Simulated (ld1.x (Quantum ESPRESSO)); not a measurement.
# An RRKJ potential for rubidium, from input to tests

Task: generate the file, and judge it by its errors in other configurations, its logarithmic derivatives, its ghosts and its cutoff.

Program: ld1.x (Quantum ESPRESSO) 7.5. Reference atom: PBE, fully relativistic, spherical and spin-unpolarised. All values are calculated.

## 1. Settings

The settings as typed:

```
element                        : rubidium (Rb, Z = 37)
type                           : norm-conserving RRKJ (Kleinman–Bylander form)
frozen core                    : [Ar] 3d10
valence charge                 : 9
reference configuration        : 4s2 4p6 4d0 5s0.5 5p0 (charge +0.5)
partial waves                  : 4p (bound): rc 2.80 bohr; 4d (bound, empty): rc 4.20 bohr; 4s (bound): rc 1.75 bohr
occupied shells without a wave : 5s
local potential                : the s channel
core correction                : not asked for
```

An earlier all-electron run gives the scale for the radii.

All-electron outer shells of the reference configuration (PBE, scalar-relativistic, ld1.x):

```csv
shell,level (eV),outermost node (bohr),outermost maximum (bohr)
3p,-227.55,0.19,0.44
3d,-106.64,–,0.39
4s,-34.55,0.62,1.25
4p,-18.61,0.64,1.42
5s,-4.12,1.78,4.01
5p,-2.25,2.17,5.55
4d,-1.65,0.70,3.50
```

## 2. Generation

The input, Rb.in:

```
 &input
   title='Rb', zed=37., rel=2, dft='PBE', iswitch=3,
   config='[Kr] 4d0 5s0.5 5p0', rel_dist='average',
   nld=5, rlderiv=4.55, eminld=-5.0, emaxld=5.0, deld=0.02
 /
 &inputp
   pseudotype=2, tm=.false., lloc=0,
   nlcc=.false.,
   file_pseudopw='Rb.UPF', file_wfcaegen='ae.wfc', file_wfcncgen='nc.wfc', file_beta='beta', file_chi='chi'
 /
3
4P  2  1   6.00   0.00  2.80  2.80  0.0
4D  3  2   0.00   0.00  4.20  4.20  0.0
4S  1  0   2.00   0.00  1.75  1.75  0.0
 &test
   configts(1)='4s2 4p6 4d0 5s0.5 5p0'
 /
```

The run is started by

```
ld1.x < Rb.in > Rb.out
```

Output in Rb.out (without the banner and most projector matrices):

```text
     Program LD1 v.7.5
     --------------------------- All-electron run ----------------------------

     Rb
     dirac relativistic calculation

     atomic number is 37.00
     dft =PBE   lsd =0 sic =0 latt =0  beta=0.20 tr2=1.0E-14
     Exchange-correlation= PBE
                           (   1   4   3   4   0   0   0)
     mesh =1219 r(mesh) = 100.89517 a.u. xmin = -7.00 dx = 0.01250
     1 Ry =  13.60569312 eV, c = 137.03599908

     n l j   nl                  e(Ry)          e(Ha)          e(eV)
     Spin orbit split results
     1 0 0.5 1S 1( 2.00)     -1104.7367      -552.3683    -15030.7084
     2 0 0.5 2S 1( 2.00)      -147.7200       -73.8600     -2009.8329
     2 1 0.5 2P 1( 2.00)      -133.9950       -66.9975     -1823.0952
     2 1 1.5 2P 1( 4.00)      -129.5275       -64.7637     -1762.3112
     3 0 0.5 3S 1( 2.00)       -22.0890       -11.0445      -300.5368
     3 1 0.5 3P 1( 2.00)       -17.1725        -8.5862      -233.6433
     3 1 1.5 3P 1( 4.00)       -16.5014        -8.2507      -224.5129
     4 0 0.5 4S 1( 2.00)        -2.5388        -1.2694       -34.5423
     4 1 0.5 4P 1( 2.00)        -1.4114        -0.7057       -19.2024
     4 1 1.5 4P 1( 4.00)        -1.3466        -0.6733       -18.3210
     3 2 1.5 3D 1( 4.00)        -7.9020        -3.9510      -107.5117
     3 2 2.5 3D 1( 6.00)        -7.7880        -3.8940      -105.9618
     4 2 1.5 4D 1( 0.00)        -0.1218        -0.0609        -1.6569
     4 2 2.5 4D 1( 0.00)        -0.1206        -0.0603        -1.6413
     5 0 0.5 5S 1( 0.50)        -0.3029        -0.1514        -4.1210
     5 1 0.5 5P 1( 0.00)        -0.1676        -0.0838        -2.2803
     5 1 1.5 5P 1( 0.00)        -0.1641        -0.0820        -2.2326
     Averaged results
     1 0     1S 1( 2.00)     -1104.7367      -552.3683    -15030.7084
     2 0     2S 1( 2.00)      -147.7200       -73.8600     -2009.8329
     2 1     2P 1( 6.00)      -131.0167       -65.5083     -1782.5725
     3 0     3S 1( 2.00)       -22.0890       -11.0445      -300.5368
     3 1     3P 1( 6.00)       -16.7251        -8.3625      -227.5564
     4 0     4S 1( 2.00)        -2.5388        -1.2694       -34.5423
     4 1     4P 1( 6.00)        -1.3682        -0.6841       -18.6148
     3 2     3D 1(10.00)        -7.8336        -3.9168      -106.5818
     4 2     4D 1( 0.00)        -0.1211        -0.0605        -1.6475
     5 0     5S 1( 0.50)        -0.3029        -0.1514        -4.1210
     5 1     5P 1( 0.00)        -0.1653        -0.0826        -2.2485

     final scf error:  8.7E-15 reached in  37 iterations

     Etot =   -5962.794183 Ry,   -2981.397092 Ha,  -81127.947810 eV

     Ekin =    6132.679495 Ry,    3066.339748 Ha,   83439.355236 eV
     Encl =  -14390.316400 Ry,   -7195.158200 Ha, -195790.228885 eV
     Eh   =    2496.349504 Ry,    1248.174752 Ha,   33964.565274 eV
     Exc  =    -201.506782 Ry,    -100.753391 Ha,   -2741.639436 eV

     normalization and overlap integrals

     s(1S/1S) =  1.000000  <r> =   0.0403  <r2> =    0.0022  r(max) =   0.0264
     s(2S/2S) =  1.000000  <r> =   0.1776  <r2> =    0.0372  r(max) =   0.1498
     s(2P/2P) =  1.000000  <r> =   0.1523  <r2> =    0.0285  r(max) =   0.1181
     s(2P/2P) =  1.000000  <r> =   0.1563  <r2> =    0.0299  r(max) =   0.1211
     s(3S/3S) =  1.000000  <r> =   0.5104  <r2> =    0.2994  r(max) =   0.4500
     s(3P/3P) =  1.000000  <r> =   0.5116  <r2> =    0.3062  r(max) =   0.4389
     s(3P/3P) =  1.000000  <r> =   0.5221  <r2> =    0.3186  r(max) =   0.4500
     s(4S/4S) =  1.000000  <r> =   1.4550  <r2> =    2.4152  r(max) =   1.2543
     s(4P/4P) =  1.000000  <r> =   1.6968  <r2> =    3.3417  r(max) =   1.4037
     s(4P/4P) =  1.000000  <r> =   1.7350  <r2> =    3.4954  r(max) =   1.4392
     s(3D/3D) =  1.000000  <r> =   0.5231  <r2> =    0.3354  r(max) =   0.3922
     s(3D/3D) =  1.000000  <r> =   0.5269  <r2> =    0.3402  r(max) =   0.3922
     s(4D/4D) =  1.000000  <r> =   5.1701  <r2> =   34.0999  r(max) =   3.4524
     s(4D/4D) =  1.000000  <r> =   5.2235  <r2> =   34.7492  r(max) =   3.4959
     s(5S/5S) =  1.000000  <r> =   4.7828  <r2> =   26.1015  r(max) =   4.0112
     s(5P/5P) =  1.000000  <r> =   6.4365  <r2> =   47.2303  r(max) =   5.4826
     s(5P/5P) =  1.000000  <r> =   6.5390  <r2> =   48.7020  r(max) =   5.5516

     ------------------------ End of All-electron run ------------------------

     --------------------- Generating NC pseudopotential ---------------------

      Generating local pot.: lloc=0, matching radius rcloc =   1.7500

     Fully relativistic calculation: |psi|^2

     Wfc 4P LC norm =  0.99988443 SC norm =  0.00011557 missing  0.00000000

     Wfc 4P LC norm =  0.99988895 SC norm =  0.00011104 missing  0.00000001

     Wfc 4D LC norm =  0.99998467 SC norm =  0.00001518 missing  0.00000014

     Wfc 4D LC norm =  0.99998507 SC norm =  0.00001307 missing  0.00000186

      Wfc   4P  rcut= 2.827  Estimated cut-off energy=       23.00 Ry
      This function has    0 nodes for 0 < r <    2.827

      Wfc   4P  rcut= 2.827  Estimated cut-off energy=       22.96 Ry
      This function has    0 nodes for 0 < r <    2.827

      Wfc   4D  rcut= 4.217  Estimated cut-off energy=       12.95 Ry
      This function has    0 nodes for 0 < r <    4.217

      Wfc   4D  rcut= 4.217  Estimated cut-off energy=       12.95 Ry
      This function has    0 nodes for 0 < r <    4.217

     ------------------- End of pseudopotential generation -------------------

     [... the all-electron block is printed once more ...]


     Computing logarithmic derivative in   4.57383
     Message from routine compute phi:
     negative determinant

      ld=  -0.132918 f2ae -0.058050 faenor  0.551687
     Computing logarithmic derivative in   4.57383
     Computing the partial wave expansion
       no projector for channel:   0
     R is outside the sphere for l=    1 j= 0.50
     R is outside the sphere for l=    1 j= 1.50
     R is outside the sphere for l=    2 j= 1.50
     R is outside the sphere for l=    2 j= 2.50

     ---------------------- Testing the pseudopotential ----------------------

     Rb
     dirac relativistic calculation

     atomic number is 37.00   valence charge is  9.00
     dft =PBE   lsd =0 sic =0 latt =0  beta=0.20 tr2=1.0E-14
     mesh =1219 r(mesh) = 100.89517 xmin = -7.00 dx = 0.01250

     n l  j  nl             e AE (Ry)       e PS (Ry)    De AE-PS (Ry)
     1 0 0.5 4S   1( 2.00)       -2.53882       -2.53882        0.00001
     2 1 0.5 4P   1( 2.00)       -1.41135       -1.41135       -0.00000
     2 1 1.5 4P   1( 4.00)       -1.34657       -1.34657       -0.00000
     3 2 1.5 4D   1( 0.00)       -0.12178       -0.12178       -0.00000
     3 2 2.5 4D   1( 0.00)       -0.12063       -0.12063        0.00000
     2 0 0.5 5S   1( 0.50)       -0.30289       -0.30808        0.00519  !
     3 1 0.5 5P   1( 0.00)       -0.16760       -0.16869        0.00109
     3 1 1.5 5P   1( 0.00)       -0.16409       -0.17408        0.00999  !

     eps = 6.3E-15  iter = 13

     Etot =   -5962.794183 Ry,   -2981.397092 Ha,  -81127.947810 eV
     Etotps =   -48.246234 Ry,     -24.123117 Ha,    -656.423456 eV

     Ekin =      13.955440 Ry,       6.977720 Ha,     189.873439 eV
     Encl =     -91.241721 Ry,     -45.620861 Ha,   -1241.406861 eV
     Ehrt =      36.928298 Ry,      18.464149 Ha,     502.435090 eV
     Ecxc =      -7.173190 Ry,      -3.586595 Ha,     -97.596220 eV
     Epseu=      -0.715061 Ry,      -0.357531 Ha,      -9.728905 eV

     ---------------------- End of pseudopotential test ----------------------
```

Run time: 2 s. Hardware: 1 thread, shared host. This counts the later configuration tests of the new file too.

(Continued in part 2 of 2.)
